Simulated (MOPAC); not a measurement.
# GeH3 (SMILES [GeH3]) at PM6

Aim: the adiabatic ionisation energy of GeH3 at PM6, from 2 runs. 

The results are computed with MOPAC 23.2.5.

13 further runs of the same task are left out: 13 set aside as unsound or not needed.

## 1. The system as given

The species is GeH3 (4 atoms), meant as a doublet with charge 0. As SMILES, `[GeH3]`. All atoms were displaced at random from a relaxed shape. The run starts from this shape.

Bond lengths: Ge1–H2 1.555 Å, Ge1–H3 1.534 Å, Ge1–H4 1.555 Å. Angles: H2–Ge1–H3 110.7°, H2–Ge1–H4 109.7°, H3–Ge1–H4 110.1°.

## 2. A structure relaxation at PM6

The input, input.mop:

```
PM6 UHF DISP GRADIENTS CYCLES=300 EF MULLIK DOUBLET GNORM=0.05 AUX(PRECISION=6) T=10M THREADS=1

[GeH3]
Ge 0.226179 1 -0.145392 1 -0.265703 1
H 1.059203 1 0.094854 1 1.025121 1
H -0.889921 1 -1.165492 1 -0.008721 1
H -0.380443 1 1.199269 1 -0.757288 1
```

Run with:

```
$ mopac input.mop
```

input.out (excerpt; [...] marks lines left out):

```text
MOPAC v23.2.5
PM6 CALCULATION RESULTS
[...]
 *  GNORM      - EXIT WHEN GRADIENT NORM DROPS BELOW 0.050
[...]
           Empirical Formula: H3 Ge  =     4 atoms
      MOLECULAR POINT GROUP   :   C1
[...]
 CYCLE:     1 TIME:   0.004 TIME LEFT: 10.00M  GRAD.:    57.993 HEAT:  45.55649
[...]
 CYCLE:    16 TIME:   0.000 TIME LEFT: 10.00M  GRAD.:     0.030 HEAT:  36.67051
[...]
     SCF FIELD WAS ACHIEVED
[...]
                              SUM =         36.67051 KCAL/MOL = FINAL HEAT OF FORMATION
          TOTAL ENERGY            =       -119.48245 EV
          ELECTRONIC ENERGY       =       -228.03011 EV
          CORE-CORE REPULSION     =        108.54766 EV
          COSMO AREA              =         79.19 SQUARE ANGSTROMS
          COSMO VOLUME            =         64.96 CUBIC ANGSTROMS
          GRADIENT NORM           =          0.02990          =       0.01495 PER ATOM
          IONIZATION POTENTIAL    =          8.147107 EV
          ALPHA SOMO LUMO (EV)    =         -8.147  2.636
          BETA  SOMO LUMO (EV)    =        -12.447 -2.048
          NO. OF ALPHA ELECTRONS  =          4
          NO. OF BETA  ELECTRONS  =          3
          MOLECULAR WEIGHT        =         75.6137         POINT GROUP:  D3h
[...]
                             CARTESIAN COORDINATES
   1   Ge        0.148716823    -0.096172695    -0.173697027
   2    H        1.320115440    -0.051995520     0.766988658
   3    H       -0.703664943    -1.331396528    -0.254815568
   4    H       -0.170227125     1.094322396    -1.033871684
           Empirical Formula: H3 Ge  =     4 atoms
      MOLECULAR POINT GROUP   :   D3h
[...]
              NET ATOMIC CHARGES AND DIPOLE CONTRIBUTIONS
  ATOM NO.   TYPE          CHARGE      No. of ELECS.   s-Pop       p-Pop
    1         Ge          -0.408504        4.4085     1.26268     3.14583
    2          H           0.136188        0.8638     0.86381
    3          H           0.136145        0.8639     0.86385
    4          H           0.136170        0.8638     0.86383
 DIPOLE           X         Y         Z       TOTAL
 POINT-CHG.     0.000    -0.000    -0.000     0.000
 HYBRID         0.000    -0.000    -0.000     0.000
 SUM            0.000    -0.000    -0.000     0.001
[...]
                    (S**2)  =    0.752813
[...]
 * JOB ENDED NORMALLY *
[...]
```

Wall time 0.08 s (1 thread of Arm Neoverse N1, shared host).

Step by step:

| step | energy from the first frame kept (eV) | largest force (eV/Å) |
| --- | --- | --- |
| 0 | 0.0000 | 2.0470 |
| 1 | -0.0831 | 1.9705 |
| 2 | -0.1609 | 1.0950 |
| 3 | -0.2636 | 0.8467 |
| 4 | -0.3334 | 0.7923 |
| 5 | -0.3581 | 0.5565 |
| 6 | -0.3728 | 0.5087 |
| 7 | -0.3764 | 0.2804 |
| 8 | -0.3799 | 0.1202 |
| 9 | -0.3839 | 0.1643 |
| 10 | -0.3851 | 0.0815 |
| 11 | -0.3853 | 0.0245 |
| 12 | -0.3853 | 0.0028 |
| 13 | -0.3853 | 0.0024 |
| 14 | -0.3853 | 0.0019 |
| 15 | -0.3853 | 0.0008 |

After the run. Bond lengths: Ge1–H2 1.503 Å, Ge1–H3 1.503 Å, Ge1–H4 1.503 Å. Angles: H2–Ge1–H3 120.0°, H2–Ge1–H4 120.0°, H3–Ge1–H4 120.0°.

## 3. The singlet cation: a structure relaxation at PM6

The input, mol.mop:

```
PM6 CYCLES=300 SINGLET DISP GNORM=0.05 CHARGE=1 THREADS=1 AUX(PRECISION=6)
GeH3

Ge     0.148717 1    -0.096173 1    -0.173697 1
H      1.320115 1    -0.051996 1     0.766989 1
H     -0.703665 1    -1.331397 1    -0.254816 1
H     -0.170227 1     1.094322 1    -1.033872 1
```

Run with:

```
$ mopac mol.mop
```

mol.out (excerpt; [...] marks lines left out):

```text
MOPAC v23.2.5
PM6 CALCULATION RESULTS
[...]
 *  GNORM      - EXIT WHEN GRADIENT NORM DROPS BELOW 0.050
[...]
           Empirical Formula: H3 Ge  =     4 atoms
      MOLECULAR POINT GROUP   :   D3h
[...]
 CYCLE:     1 TIME:   0.004 TIME LEFT:  2.00D  GRAD.:     0.197 HEAT:  220.3864
[...]
 CYCLE:     3 TIME:   0.004 TIME LEFT:  2.00D  GRAD.:     0.036 HEAT:  220.3864
[...]
     SCF FIELD WAS ACHIEVED
[...]
                              SUM =        220.38641 KCAL/MOL = FINAL HEAT OF FORMATION
          TOTAL ENERGY            =       -111.51577 EV
          ELECTRONIC ENERGY       =       -220.07911 EV
          CORE-CORE REPULSION     =        108.56334 EV
          COSMO AREA              =         79.19 SQUARE ANGSTROMS
          COSMO VOLUME            =         64.96 CUBIC ANGSTROMS
          GRADIENT NORM           =          0.03585          =       0.01793 PER ATOM
          IONIZATION POTENTIAL    =         17.957471 EV
          HOMO LUMO ENERGIES (EV) =        -17.957 -7.786
          NO. OF FILLED LEVELS    =          3
          MOLECULAR WEIGHT        =         75.6137         POINT GROUP:  D3h
[...]
                             CARTESIAN COORDINATES
   1   Ge        0.148720230    -0.096194037    -0.173700060
   2    H        1.319919873    -0.051905303     0.766829075
   3    H       -0.703566302    -1.331159676    -0.254807931
   4    H       -0.170157979     1.094172509    -1.033694174
           Empirical Formula: H3 Ge  =     4 atoms
      MOLECULAR POINT GROUP   :   D3h
[...]
              NET ATOMIC CHARGES AND DIPOLE CONTRIBUTIONS
  ATOM NO.   TYPE          CHARGE      No. of ELECS.   s-Pop       p-Pop
    1         Ge           0.897428        3.1026     1.26721     1.83536
    2          H           0.034218        0.9658     0.96578
    3          H           0.034164        0.9658     0.96584
    4          H           0.034190        0.9658     0.96581
 DIPOLE           X         Y         Z       TOTAL
 POINT-CHG.     0.000     0.000     0.000     0.000
 HYBRID        -0.000     0.000     0.000     0.000
 SUM           -0.000     0.000     0.000     0.000
[...]
 * JOB ENDED NORMALLY *
[...]
```

It took 0.04 s on 1 thread of Arm Neoverse N1, shared host.

Steps, from the record of the run:

| step | energy from the first frame kept (eV) | largest force (eV/Å) |
| --- | --- | --- |
| 0 | 0.0000 | 0.0050 |
| 1 | 0.0000 | 0.0023 |
| 2 | 0.0000 | 0.0012 |

## 4. Summary of results

At PM6:

```
                                                               quantity           value
                                    run 1, PM6: total energy at the end     -4.39090 Eh
                                              run 1, PM6: dipole moment          0.00 D
                                 run 1, PM6: HOMO energy (over α and β)        -8.15 eV
                                 run 1, PM6: LUMO energy (over α and β)        -2.05 eV
                                          run 1, PM6: heat of formation   36.7 kcal/mol
                                                       run 1, PM6: ⟨S²⟩           0.753
                                singlet cation: total energy at the end     -4.09813 Eh
                                            singlet cation: HOMO energy       -17.96 eV
                                            singlet cation: LUMO energy        -7.79 eV
                                          singlet cation: HOMO–LUMO gap        10.17 eV
                                      singlet cation: heat of formation  220.4 kcal/mol
adiabatic ionisation energy (to the singlet cation, no zero-point term)        7.967 eV
```

The adiabatic ionisation energy (to the singlet cation, no zero-point term) is 7.97 eV (184 kcal/mol). The optimisation (run 1, PM6) took 15 steps and changed the energy by -0.385 eV. The optimisation (singlet cation) took 2 steps and changed the energy by -0.000 eV.
